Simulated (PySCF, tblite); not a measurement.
# C₅H₁₂B₂GeO: geometry, infrared bands and NMR shifts

What infrared bands and NMR shifts should C₅H₁₂B₂GeO (`B[C@@]1([O][GeH3])BCCC1=C`) show?

Programs: tblite 0.8.0 and PySCF 2.14.0, with density-fitted response routines of our own. Each step states its level of theory. These are calculated values for one molecule in the gas phase, unless marked as measured. Atoms are numbered from 0 throughout.

### Step 1. Starting geometry

21 atoms, charge 0, multiplicity 1; geometry from: force field or distance geometry start.

Bonds of the start (Å): B0–C1 1.60, C1–O2 1.39, O2–Ge3 1.77, C1–B4 1.61, B4–C5 1.60, C5–C6 1.51, C6–C7 1.51, C7–C8 1.33, C7–C1 1.47, B0–H9 1.20, B0–H10 1.20, Ge3–H11 1.55, Ge3–H12 1.52, Ge3–H13 1.57, B4–H14 1.16, C5–H15 1.11, C5–H16 1.10, C6–H17 1.11, C6–H18 1.10, C8–H19 1.09, C8–H20 1.08.

### Step 2. Optimising the geometry with GFN2-xTB

Job settings and geometry (Å):

```
{"job": {"kind": "relax", "xc": "GFN2-xTB", "basis": "xTB"}, "charge": 0, "multiplicity": 1}
B      1.263100     1.287600     0.650900
C      0.162300     0.131400     0.642700
O      0.696700    -0.998500     1.259600
Ge     2.118800    -1.496400     0.331500
B     -1.119700     0.678200     1.449000
C     -2.177400     0.876900     0.259300
C     -1.840000    -0.344600    -0.563600
C     -0.346600    -0.139800    -0.711900
C      0.303800    -0.211900    -1.872300
H      1.704600     1.581500     1.726300
H      1.054300     2.208400    -0.088000
H      2.949500    -0.292900    -0.180400
H      1.717900    -2.368100    -0.846700
H      3.100500    -2.337900     1.221500
H     -1.241900     0.836500     2.594200
H     -3.221100     0.927100     0.620900
H     -1.850800     1.771300    -0.297400
H     -2.004000    -1.243400     0.060800
H     -2.340500    -0.371200    -1.541000
H     -0.303900    -0.423300    -2.750200
H      1.365500    -0.053900    -1.965700
```

Command:

```
OMP_NUM_THREADS=1 python probes_run.py task.json out
```

This one command runs all jobs of the session in turn.

Log:

```text
step      E/eV     max force
  0    -685.86448    2.377
  1    -686.16552    1.785
  2    -686.33906    1.267
  3    -686.43916    0.944
  4    -686.52175    0.629
  5    -686.56130    0.386
  6    -686.57325    0.262
  7    -686.59416    0.332
  8    -686.60791    0.315
  9    -686.62276    0.234
 10    -686.63494    0.245
 11    -686.64977    0.318
 12    -686.66982    0.445
 13    -686.69612    0.451
 14    -686.72027    0.371
 15    -686.73901    0.286
 16    -686.75727    0.276
 17    -686.77761    0.398
 18    -686.79845    0.355
 19    -686.81518    0.353
 20    -686.82797    0.358
 21    -686.84053    0.279
 22    -686.85583    0.353
 23    -686.87325    0.392
 24    -686.88900    0.312
 25    -686.90048    0.204
 26    -686.90826    0.172
 27    -686.91317    0.230
 28    -686.91688    0.250
 29    -686.92118    0.180
 30    -686.92927    0.240
 31    -686.93462    0.217
 32    -686.94037    0.200
 33    -686.94400    0.172
 34    -686.94735    0.175
 35    -686.95144    0.170
 36    -686.95511    0.130
 37    -686.95739    0.120
 38    -686.95901    0.089
 39    -686.96034    0.085
 40    -686.96173    0.096
 41    -686.96305    0.080
 42    -686.96420    0.096
 43    -686.96512    0.089
 44    -686.96594    0.064
 45    -686.96674    0.071
 46    -686.96754    0.068
 47    -686.96816    0.059
 48    -686.96870    0.050
 49    -686.96930    0.066
 50    -686.97012    0.079
 51    -686.97107    0.072
 52    -686.97194    0.063
 53    -686.97262    0.058
 54    -686.97320    0.057
 55    -686.97384    0.069
 56    -686.97457    0.063
 57    -686.97531    0.067
 58    -686.97600    0.066
 59    -686.97664    0.055
 60    -686.97731    0.061
 61    -686.97794    0.054
 62    -686.97841    0.045
 63    -686.97868    0.038
 64    -686.97891    0.039
 65    -686.97914    0.035
 66    -686.97945    0.034
 67    -686.97961    0.031
 68    -686.97983    0.033
 69    -686.98001    0.031
 70    -686.98023    0.037
 71    -686.98044    0.037
 72    -686.98068    0.033
 73    -686.98100    0.039
 74    -686.98139    0.038
 75    -686.98182    0.041
 76    -686.98225    0.047
 77    -686.98270    0.044
 78    -686.98326    0.063
 79    -686.98399    0.072
 80    -686.98483    0.081
 81    -686.98563    0.091
 82    -686.98641    0.087
 83    -686.98736    0.091
 84    -686.98858    0.111
 85    -686.99001    0.106
 86    -686.98985    0.196
 87    -686.99268    0.124
 88    -686.99418    0.110
 89    -687.00147    0.203
 90    -687.00593    0.228
 91    -687.01402    0.299
 92    -687.01679    0.357
 93    -687.01871    0.261
 94    -687.02609    0.221
 95    -687.02956    0.170
 96    -687.03612    0.203
 97    -687.04181    0.338
 98    -687.04655    0.246
 99    -687.05293    0.242
100    -687.06967    0.206
101    -687.07766    0.274
102    -687.08850    0.245
103    -687.10217    0.259
104    -687.11065    0.215
105    -687.11813    0.155
106    -687.12359    0.189
107    -687.12825    0.171
108    -687.13266    0.186
109    -687.13588    0.181
110    -687.13920    0.155
111    -687.14407    0.145
112    -687.14743    0.132
113    -687.15120    0.141
114    -687.15393    0.131
115    -687.15682    0.108
116    -687.16056    0.135
117    -687.16783    0.198
118    -687.18178    0.384
119    -687.19109    0.569
120    -687.19802    0.312
121    -687.22713    0.338
122    -687.24840    0.514
123    -687.27067    0.493
124    -687.31820    0.714
125    -687.36510    0.563
126    -687.36851    0.968
127    -687.43613    0.571
128    -687.45577    0.538
129    -687.48115    0.353
130    -687.46743    0.986
131    -687.50966    0.335
132    -687.52146    0.232
133    -687.53782    0.250
134    -687.54715    0.256
135    -687.55142    0.213
136    -687.55604    0.148
137    -687.56234    0.143
138    -687.56533    0.158
139    -687.57151    0.226
140    -687.57614    0.226
141    -687.58080    0.162
142    -687.58482    0.137
143    -687.58893    0.140
144    -687.59356    0.170
145    -687.59990    0.181
146    -687.60632    0.172
147    -687.61128    0.164
148    -687.61398    0.107
149    -687.61603    0.103
150    -687.61816    0.103
151    -687.62063    0.133
152    -687.62345    0.154
153    -687.62658    0.132
154    -687.62979    0.173
155    -687.63298    0.143
156    -687.63577    0.097
157    -687.63837    0.119
158    -687.64104    0.131
159    -687.64379    0.116
160    -687.64636    0.088
161    -687.64882    0.093
162    -687.65144    0.112
163    -687.65413    0.151
164    -687.65668    0.118
165    -687.65921    0.077
166    -687.66098    0.092
167    -687.66222    0.107
168    -687.66365    0.088
169    -687.66466    0.071
170    -687.66554    0.063
171    -687.66654    0.074
172    -687.66752    0.086
173    -687.66847    0.060
174    -687.66917    0.052
175    -687.66971    0.044
176    -687.67019    0.048
177    -687.67071    0.055
178    -687.67128    0.052
179    -687.67188    0.041
180    -687.67250    0.046
181    -687.67316    0.057
182    -687.67391    0.057
183    -687.67475    0.065
184    -687.67560    0.065
185    -687.67639    0.082
186    -687.67697    0.071
187    -687.67746    0.052
188    -687.67785    0.037
189    -687.67810    0.042
190    -687.67829    0.033
191    -687.67848    0.027
192    -687.67860    0.024
193    -687.67875    0.026
194    -687.67886    0.026
195    -687.67897    0.020
196    -687.67907    0.018
197    -687.67917    0.019
198    -687.67925    0.017
199    -687.67932    0.016
200    -687.67939    0.017
201    -687.67950    0.023
202    -687.67966    0.034
203    -687.67991    0.041
204    -687.68024    0.039
205    -687.68055    0.029
206    -687.68077    0.021
207    -687.68088    0.025
208    -687.68095    0.020
209    -687.68102    0.019
210    -687.68112    0.023
211    -687.68121    0.022
212    -687.68131    0.024
213    -687.68140    0.022
214    -687.68149    0.018
215    -687.68157    0.015
216    -687.68162    0.015
217    -687.68165    0.010
```

Along the way: (not every step is listed)

| step | energy from step 0 (eV) | largest force (eV/Å) |
| --- | --- | --- |
| 0 | 0.0000 | 2.3774 |
| 1 | -0.3010 | 1.7854 |
| 2 | -0.4746 | 1.2672 |
| 3 | -0.5747 | 0.9441 |
| 4 | -0.6573 | 0.6294 |
| 5 | -0.6968 | 0.3860 |
| 6 | -0.7088 | 0.2621 |
| 7 | -0.7297 | 0.3317 |
| 8 | -0.7434 | 0.3153 |
| 28 | -1.0524 | 0.2500 |
| 48 | -1.1042 | 0.0501 |
| 68 | -1.1154 | 0.0334 |
| 88 | -1.1297 | 0.1103 |
| 108 | -1.2682 | 0.1859 |
| 128 | -1.5913 | 0.5383 |
| 148 | -1.7495 | 0.1070 |
| 168 | -1.7992 | 0.0876 |
| 188 | -1.8134 | 0.0367 |
| 208 | -1.8165 | 0.0199 |
| 212 | -1.8168 | 0.0241 |
| 213 | -1.8169 | 0.0216 |
| 214 | -1.8170 | 0.0181 |
| 215 | -1.8171 | 0.0154 |
| 216 | -1.8171 | 0.0146 |
| 217 | -1.8172 | 0.0099 |

Distances of close pairs at the start and the end, largest changes first:

| bond | before (Å) | after (Å) | change (Å) |
| --- | --- | --- | --- |
| B0–C8 | 3.088 | 1.569 | -1.519 |
| B0–C1 | 1.596 | 2.821 | +1.225 |
| C7–C8 | 1.332 | 1.493 | +0.161 |
| C1–C7 | 1.472 | 1.368 | -0.105 |
| Ge3–H13 | 1.570 | 1.492 | -0.077 |
| C1–B4 | 1.610 | 1.539 | -0.071 |
| Ge3–H11 | 1.549 | 1.503 | -0.046 |
| C1–O2 | 1.394 | 1.357 | -0.037 |

The next job starts from the end point, and lists it.

### Step 3. Vibrational analysis with GFN2-xTB

Job settings and geometry (Å):

```
{"job": {"kind": "ir", "xc": "GFN2-xTB", "basis": "xTB"}, "charge": 0, "multiplicity": 1}
B      1.073029     1.424389    -1.082231
C     -0.084686    -0.277456     0.847070
O      1.087342    -0.767943     1.323120
Ge     2.469887    -1.643271     0.720098
B     -1.311779    -0.028351     1.742231
C     -2.408423     0.568453     0.783244
C     -1.787025     0.513354    -0.623005
C     -0.364741     0.065939    -0.446739
C      0.566173     0.037815    -1.613643
H      2.001167     1.477893    -0.370319
H      0.518021     2.409513    -1.385201
H      3.359241    -0.805994    -0.156002
H      2.023458    -2.882131    -0.014374
H      3.104752    -1.973219     2.029814
H     -1.403015    -0.228620     2.886593
H     -3.367266     0.049263     0.812284
H     -2.633093     1.602818     1.052729
H     -2.313467    -0.211121    -1.252285
H     -1.834314     1.474303    -1.138173
H      0.022689     0.004020    -2.553489
H      1.273129    -0.792713    -1.562192
```

Log:

```text
mode    cm-1     km/mol
  1      63.9      0.83
  2      72.8      4.20
  3     114.5      1.35
  4     128.9      5.68
  5     143.2      1.15
  6     197.9     13.13
  7     204.8      4.36
  8     258.9      3.17
  9     302.2     12.42
 10     326.4     18.10
 11     424.0      3.04
 12     483.5     24.15
 13     518.7     25.36
 14     544.8      0.37
 15     562.5     95.80
 16     580.5     17.78
 17     619.2     72.34
 18     645.5     74.95
 19     700.0      7.93
 20     758.6    331.29
 21     769.9     64.02
 22     794.8     40.56
 23     812.6    150.56
 24     818.4     97.43
 25     822.3    181.38
 26     852.6      4.72
 27     892.5     22.54
 28     943.7      1.54
 29     971.5      4.98
 30    1014.0     38.66
 31    1050.5     54.63
 32    1075.4     43.59
 33    1089.0     84.07
 34    1098.6    100.45
 35    1121.3     62.75
 36    1173.7     13.52
 37    1197.2     77.58
 38    1221.7    142.82
 39    1231.2     14.14
 40    1259.4    139.01
 41    1310.7     27.34
 42    1446.2     17.32
 43    1462.1     10.91
 44    1470.5      6.71
 45    1546.7    111.90
 46    1902.2    138.55
 47    1971.6    473.84
 48    2063.6    381.02
 49    2621.1    108.65
 50    2652.2    145.73
 51    2689.2    149.82
 52    2932.6     17.22
 53    2949.0     69.13
 54    2963.1     33.69
 55    2979.1     34.63
 56    2994.2     33.65
 57    3026.6     43.47
```

Which atoms move in the most intense modes:

| cm⁻¹ | km/mol | atoms |
| --- | --- | --- |
| 759 | 331.3 | H13 27 %, H11 24 %, H12 20 % |
| 813 | 150.6 | H12 46 %, H13 44 % |
| 822 | 181.4 | H10 29 %, H9 28 %, B0 14 %, H11 12 % |
| 1222 | 142.8 | C7 25 %, C1 15 % |
| 1972 | 473.8 | H11 69 %, H12 29 % |
| 2064 | 381.0 | H13 92 % |
| 2652 | 145.7 | H10 59 %, H9 30 %, B0 11 % |
| 2689 | 149.8 | H14 91 % |

The optimised geometry no longer has the bonds of the starting formula, so what follows describes that rearranged structure.

### Step 4. Shielding tensors: PBE0/pcSseg-1

The job, as its differences from that of step 3:

```diff
@@ -1,2 +1,2 @@
-{"job": {"kind": "ir", "xc": "GFN2-xTB", "basis": "xTB"}, "charge": 0, "multiplicity": 1}
+{"job": {"kind": "nmr", "xc": "PBE0", "basis": "pcSseg-1"}, "charge": 0, "multiplicity": 1}
 B      1.073029     1.424389    -1.082231
```

Level: GIAO PBE0/pcSseg-1 NMR shielding, non-relativistic, gas phase.

Log:

```text
coarse grid: 78520 points
cycle   1  E = -2398.5854231716  dE =  5.362e-01  |g| = 1.092e+00  |ddm| = 4.247e+00
cycle   2  E = -2398.3982991347  dE =  1.871e-01  |g| = 1.454e+00  |ddm| = 1.691e+00
cycle   3  E = -2398.6988532082  dE = -3.006e-01  |g| = 3.485e-01  |ddm| = 1.305e+00
cycle   4  E = -2398.7218170967  dE = -2.296e-02  |g| = 9.042e-02  |ddm| = 3.589e-01
cycle   5  E = -2398.7231463838  dE = -1.329e-03  |g| = 3.738e-02  |ddm| = 1.146e-01
cycle   6  E = -2398.7235000804  dE = -3.537e-04  |g| = 7.231e-03  |ddm| = 4.121e-02
cycle   7  E = -2398.7235104162  dE = -1.034e-05  |g| = 1.289e-03  |ddm| = 6.856e-03
cycle   8  E = -2398.7235108290  dE = -4.128e-07  |g| = 4.527e-04  |ddm| = 1.799e-03
final grid: 167168 points
cycle   9  E = -2398.7235290210  dE = -6.000e-08  |g| = 6.127e-04  |ddm| = 3.235e-03
cycle  10  E = -2398.7235289144  dE =  1.066e-07  |g| = 8.792e-04  |ddm| = 1.486e-03
cycle  11  E = -2398.7235291164  dE = -2.020e-07  |g| = 9.259e-05  |ddm| = 9.277e-04
cycle  12  E = -2398.7235291186  dE = -2.187e-09  |g| = 1.887e-05  |ddm| = 1.041e-04
cycle  13  E = -2398.7235291187  dE = -6.912e-11  |g| = 9.199e-06  |ddm| = 2.586e-05
converged SCF energy = -2398.7235291187

GIAO shielding tensors (ppm)
atom      isotropic    diamagn.    paramagn.     s11        s22        s33       span
  0 B       52.754     194.883    -142.129     -0.229     23.543    134.949    135.178
  1 C       -7.523     250.039    -257.562   -119.218      7.956     88.693    207.911
  2 O      237.527     405.355    -167.829    122.038    215.530    375.012    252.974
  3 Ge    1411.725    2756.233   -1344.508   1280.162   1326.379   1628.633    348.471
  4 B       24.789     192.630    -167.842    -47.278     12.845    108.798    156.076
  5 C      158.358     255.752     -97.394    139.129    161.398    174.548     35.419
  6 C      142.954     249.339    -106.385    122.617    138.775    167.469     44.852
  7 C       40.278     269.275    -228.997    -45.754     34.397    132.190    177.944
  8 C      147.793     251.346    -103.553    109.986    154.297    179.095     69.108
  9 H       26.156      32.027      -5.871     21.751     26.234     30.481      8.730
 10 H       26.566      31.726      -5.161     23.266     25.855     30.576      7.310
 11 H       25.917      29.027      -3.111     19.188     23.016     35.546     16.358
 12 H       26.315      29.155      -2.840     20.121     22.464     36.360     16.239
 13 H       26.682      28.430      -1.748     19.238     22.457     38.351     19.113
 14 H       24.481      30.946      -6.465     19.955     26.133     27.356      7.401
 15 H       30.132      29.756       0.375     24.902     28.834     36.659     11.757
 16 H       30.370      30.301       0.069     25.022     29.010     37.076     12.054
 17 H       29.112      31.643      -2.531     24.346     28.826     34.165      9.818
 18 H       29.244      31.958      -2.714     24.187     29.633     33.910      9.723
 19 H       28.546      31.772      -3.226     24.161     27.962     33.517      9.356
 20 H       28.101      33.226      -5.125     22.616     28.864     32.825     10.209
```

Run time: 36 s. Hardware: 1 thread of AMD EPYC 9R45, shared host; peak memory 1 GiB.

Shifts follow as δ = σ(reference) − σ, with reference shieldings (ppm) from runs at the same level and on the same kind of geometry: 1H TMS 31.72, 13C TMS 186.9, 17O H2O 336.1, 11B BF3·OEt2 100.1, 73Ge GeMe4 1331. The references are single molecules in the gas phase, so shifts against H2O, NH3, PH3, H3PO4 or CFCl3 are not on the usual liquid scales and can be off by tens of ppm. Each atom is listed at this fixed geometry, with no averaging over motion; a spectrum would average atoms that exchange fast.

| atoms | σ (ppm) | δ (ppm) |
| --- | --- | --- |
| C1 | -7.5 | 194.4 |
| C7 | 40.3 | 146.6 |
| C6 | 143.0 | 44.0 |
| C8 | 147.8 | 39.1 |
| C5 | 158.4 | 28.6 |
| H14 | 24.48 | 7.24 |
| H11 | 25.92 | 5.80 |
| H9 | 26.16 | 5.56 |
| H12 | 26.32 | 5.40 |
| H10 | 26.57 | 5.15 |
| H13 | 26.68 | 5.04 |
| H20 | 28.10 | 3.62 |
| H19 | 28.55 | 3.17 |
| H17 | 29.11 | 2.60 |
| H18 | 29.24 | 2.47 |
| H15 | 30.13 | 1.59 |
| H16 | 30.37 | 1.35 |
| B4 | 24.8 | 75.3 |
| B0 | 52.8 | 47.3 |
| O2 | 237.5 | 98.6 |
| Ge3 | 1412 | -81 |

The run also stored atomic charges by several schemes (e):

| atoms | Mulliken | IAO | Hirshfeld | ESP fit |
| --- | --- | --- | --- | --- |
| B0 | 0.07 | -0.01 | 0.09 | 0.11 |
| C1 | 0.20 | 0.09 | 0.01 | 0.19 |
| O2 | -0.72 | -0.55 | -0.21 | -0.43 |
| Ge3 | 0.50 | 0.73 | 0.40 | 0.45 |
| B4 | 0.39 | 0.13 | 0.14 | 0.32 |
| C5 | -0.47 | -0.41 | -0.14 | -0.51 |
| C6 | -0.08 | -0.25 | -0.07 | 0.07 |
| C7 | -0.52 | 0.02 | 0.02 | -0.10 |
| C8 | -0.21 | -0.39 | -0.14 | -0.14 |

Mayer bond orders: B0–C1 0.07, C1–O2 0.92, O2–Ge3 0.74, C1–B4 1.01, B4–C5 0.97, C5–C6 1.04, C6–C7 1.03, C7–C8 0.99, C7–C1 1.55.

Ring of atoms C1, B4, C5, C6, C7: NICS(0) 1.0, NICS(1) -4.0, NICS(1)zz -4.3 ppm (means of both faces).

### Step 5. Summary of results

| quantity | value |
| --- | --- |
| strongest single infrared mode (GFN2-xTB) | 1972 cm⁻¹, 474 km/mol |
| zero-point energy (GFN2-xTB) | 95.6 kcal/mol |
| 13C shifts against TMS (PBE0/pcSseg-1) | 194.4, 146.6, 44.0, 39.1, 28.6 ppm |
| 1H shifts against TMS (PBE0/pcSseg-1) | 7.24, 5.80, 5.56, 5.40, 5.15, 5.04, 3.62, 3.17, 2.60, 2.47, 1.59, 1.35 ppm |
| 11B shifts against BF3·OEt2 (PBE0/pcSseg-1) | 75.3, 47.3 ppm |
| 17O shifts against H2O (PBE0/pcSseg-1) | 98.6 ppm |
| 73Ge shifts against GeMe4 (PBE0/pcSseg-1) | -81 ppm |

In words: Relaxing lowered the energy by 1.817 eV in 217 steps; the close pair that moved most is B0–C8, from 3.088 to 1.569 Å. No mode is imaginary among the 57: a minimum at this level. The strongest single mode, at 1972 cm⁻¹, moves mainly H11. Unscaled tight-binding wavenumbers are off by several per cent, some by more. Its intensities can rank the bands wrongly. The structure rearranged or came apart on optimisation; the results belong to the end geometry, not to the formula as drawn. Shifts at one fixed geometry are not the observed spectrum, which averages over the motion. At PBE0/pcSseg-1: Shielding is most anisotropic at Ge3 (span 348 ppm, paramagnetic term -1345 ppm). Spin-orbit coupling is left out, which matters for shieldings and couplings at and beside the heavy atoms.
